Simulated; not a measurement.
# CH5AsB: rigid scan of one bond length, by script

How does the energy of CH5AsB change as one bond is stretched? A script is to give a rigid scan of one bond length; the system is CH5AsB.

Computed with an electronic-structure code through its Python package. Level of theory: CAM-B3LYP/def2-SVP.

**1. Starting point**

Bond lengths: C1–B2 1.586 Å, B2–As3 2.041 Å, C1–H4 1.109 Å, C1–H5 1.109 Å, C1–H6 1.109 Å, As3–H7 1.564 Å, As3–H8 1.564 Å. Angles: C1–B2–As3 120.5°, B2–C1–H4 109.5°, B2–C1–H5 109.4°, B2–C1–H6 109.6°, H4–C1–H5 109.4°, H4–C1–H6 109.5°, H5–C1–H6 109.4°, B2–As3–H7 92.8°, B2–As3–H8 91.9°, H7–As3–H8 93.3°.

The script holds or builds the structure itself.

**2. The script**

run_scan.py

```python
"""Stretching a bond of CH5AsB, the rest held rigid."""

import dft as az
import matplotlib.pyplot as plt
import numpy as np


def main() -> None:
    geometry_ang = [
        ("C", (1.189, -0.1894, 0.1637)),
        ("B", (0.101, 0.9515, 0.3325)),
        ("As", (-1.6996, 0.8132, -0.6183)),
        ("H", (1.4614, -0.2866, -0.9074)),
        ("H", (2.0922, 0.0727, 0.7519)),
        ("H", (0.7772, -1.1523, 0.5299)),
        ("H", (-1.482, -0.6945, -0.9722)),
        ("H", (-2.4392, 0.4855, 0.7198)),
    ]
    molecule = az.Crystal.molecule()
    for symbol, xyz in geometry_ang:
        molecule = molecule.atom(symbol, xyz)

    symbols = [site.symbol for site in molecule.cartesian_sites]
    start = np.array([site.position_ang for site in molecule.cartesian_sites])
    axis = (start[5] - start[0]) / np.linalg.norm(start[5] - start[0])
    moving = [5]
    lengths, energies = [0.94, 1.02, 1.11, 1.22, 1.39, 1.66, 2.0, 2.44], []
    for length in lengths:
        xyz = start.copy()
        xyz[moving] += (length - np.linalg.norm(start[5] - start[0])) * axis
        point = az.Crystal.molecule()
        for symbol, place in zip(symbols, xyz):
            point = point.atom(symbol, place.tolist())
        calculation = point.calculation()
        calculation = calculation.basis(gaussian="def2-SVP")
        calculation = calculation.functional("CAM-B3LYP").spin("collinear", total=1)
        report = calculation.run(threads=1).report
        energies.append(report["free_energy_ev"])
        print(f"r = {length:6.3f} A  E = {energies[-1]:.5f} eV  <S^2> = {abs(report['mean_field']['state']['spin_squared']):.3f}")

    print("energy above the lowest point (eV):", [round(e - min(energies), 3) for e in energies])
    plt.figure(figsize=(4.5, 3))
    plt.plot(lengths, np.array(energies) - min(energies), "o-")
    plt.xlabel("bond length (A)")
    plt.ylabel("E - E(min) (eV)")
    plt.tight_layout()
    plt.savefig("scan.png", dpi=100)


if __name__ == "__main__":
    main()
```

**3. The calls as engine input**

The engine receives this input (first run):

```yaml
crystal:
  periodic: [false, false, false]
  atoms:
    - { symbol: C, position_ang: [1.189, -0.1894, 0.1637] }
    - { symbol: B, position_ang: [0.101, 0.9515, 0.3325] }
    - { symbol: As, position_ang: [-1.6996, 0.8132, -0.6183] }
    - { symbol: H, position_ang: [1.4614, -0.2866, -0.9074] }
    - { symbol: H, position_ang: [2.0922, 0.0727, 0.7519] }
    - { symbol: H, position_ang: [0.8400925814229036, -1.0052401004076887, 0.47397172579633984] }
    - { symbol: H, position_ang: [-1.482, -0.6945, -0.9722] }
    - { symbol: H, position_ang: [-2.4392, 0.4855, 0.7198] }
basis:
  gaussian:
    orbitals: def2-SVP
hamiltonian:
  xc: cam_b3lyp
magnetization:
  spin_polarized: true
  initial_magnetization: 1.0
```

**4. The run**

On the command line:

```bash
python run_scan.py
```

Log:

```text
r =  0.940 A  E = -62626.30857 eV  <S^2> = 0.752
r =  1.020 A  E = -62626.78186 eV  <S^2> = 0.752
r =  1.110 A  E = -62626.91142 eV  <S^2> = 0.752
r =  1.220 A  E = -62626.72514 eV  <S^2> = 0.752
r =  1.390 A  E = -62626.07648 eV  <S^2> = 0.752
r =  1.660 A  E = -62624.81343 eV  <S^2> = 0.756
r =  2.000 A  E = -62623.51826 eV  <S^2> = 0.936
r =  2.440 A  E = -62622.85182 eV  <S^2> = 1.142
energy above the lowest point (eV): [0.603, 0.13, 0.0, 0.186, 0.835, 2.098, 3.393, 4.06]
```

Wall time 47 s (1 thread of Arm Neoverse V2, shared host); peak memory 0.36 GiB.

**5. Inputs of later runs**

The engine's inputs for some of the other runs:

Run 4, against run 1:

```diff
@@ -9 +9 @@
-    - { symbol: H, position_ang: [0.8400925814229036, -1.0052401004076887, 0.47397172579633984] }
+    - { symbol: H, position_ang: [0.7361627120595131, -1.248256300529128, 0.5663930909271645] }
```

Run 5, against run 1:

```diff
@@ -9 +9 @@
-    - { symbol: H, position_ang: [0.8400925814229036, -1.0052401004076887, 0.47397172579633984] }
+    - { symbol: H, position_ang: [0.6730624342317403, -1.3958018506028589, 0.6225060626137365] }
```

Run 7, against run 1:

```diff
@@ -9 +9 @@
-    - { symbol: H, position_ang: [0.8400925814229036, -1.0052401004076887, 0.47397172579633984] }
+    - { symbol: H, position_ang: [0.4466437902614968, -1.925230000867423, 0.8238526080773187] }
```

**6. Run by run**

The 8 runs, in the order started:

```tsv
run	distance (Å)	energy from run 3 (eV)	<S²>	SCF cycles	CPU time (s)
1	0.94	0.6029	0.75	23	4.7
2	1.02	0.1296	0.75	23	4.7
3	1.11	0.0000	0.75	23	4.6
4	1.22	0.1863	0.75	23	4.6
5	1.39	0.8349	0.75	23	4.6
6	1.66	2.0980	0.76	29	5.2
7	2.00	3.3932	0.94	32	5.7
8	2.44	4.0596	1.14	58	12
```

**7. What came out**

| quantity | value |
| --- | --- |
| runs compared | 8 |
| range of energy | 4.060 eV |
| lowest point, distance (Å) | 1.11 |

**Reading.** The lowest point, at 1.11, lies inside the range. The ends stand 0.603 and 4.06 eV above it. The distance scanned is the script's pair 0, 5. <S²> moves from 0.75 to 1.14: along the scan the mean field breaks spin symmetry. Notes:
- The rest of the molecule is held rigid at a force-field or estimated start geometry, and the basis set is modest; single-reference methods fail as a bond breaks.
- The species is open-shell (spin multiplicity 2).
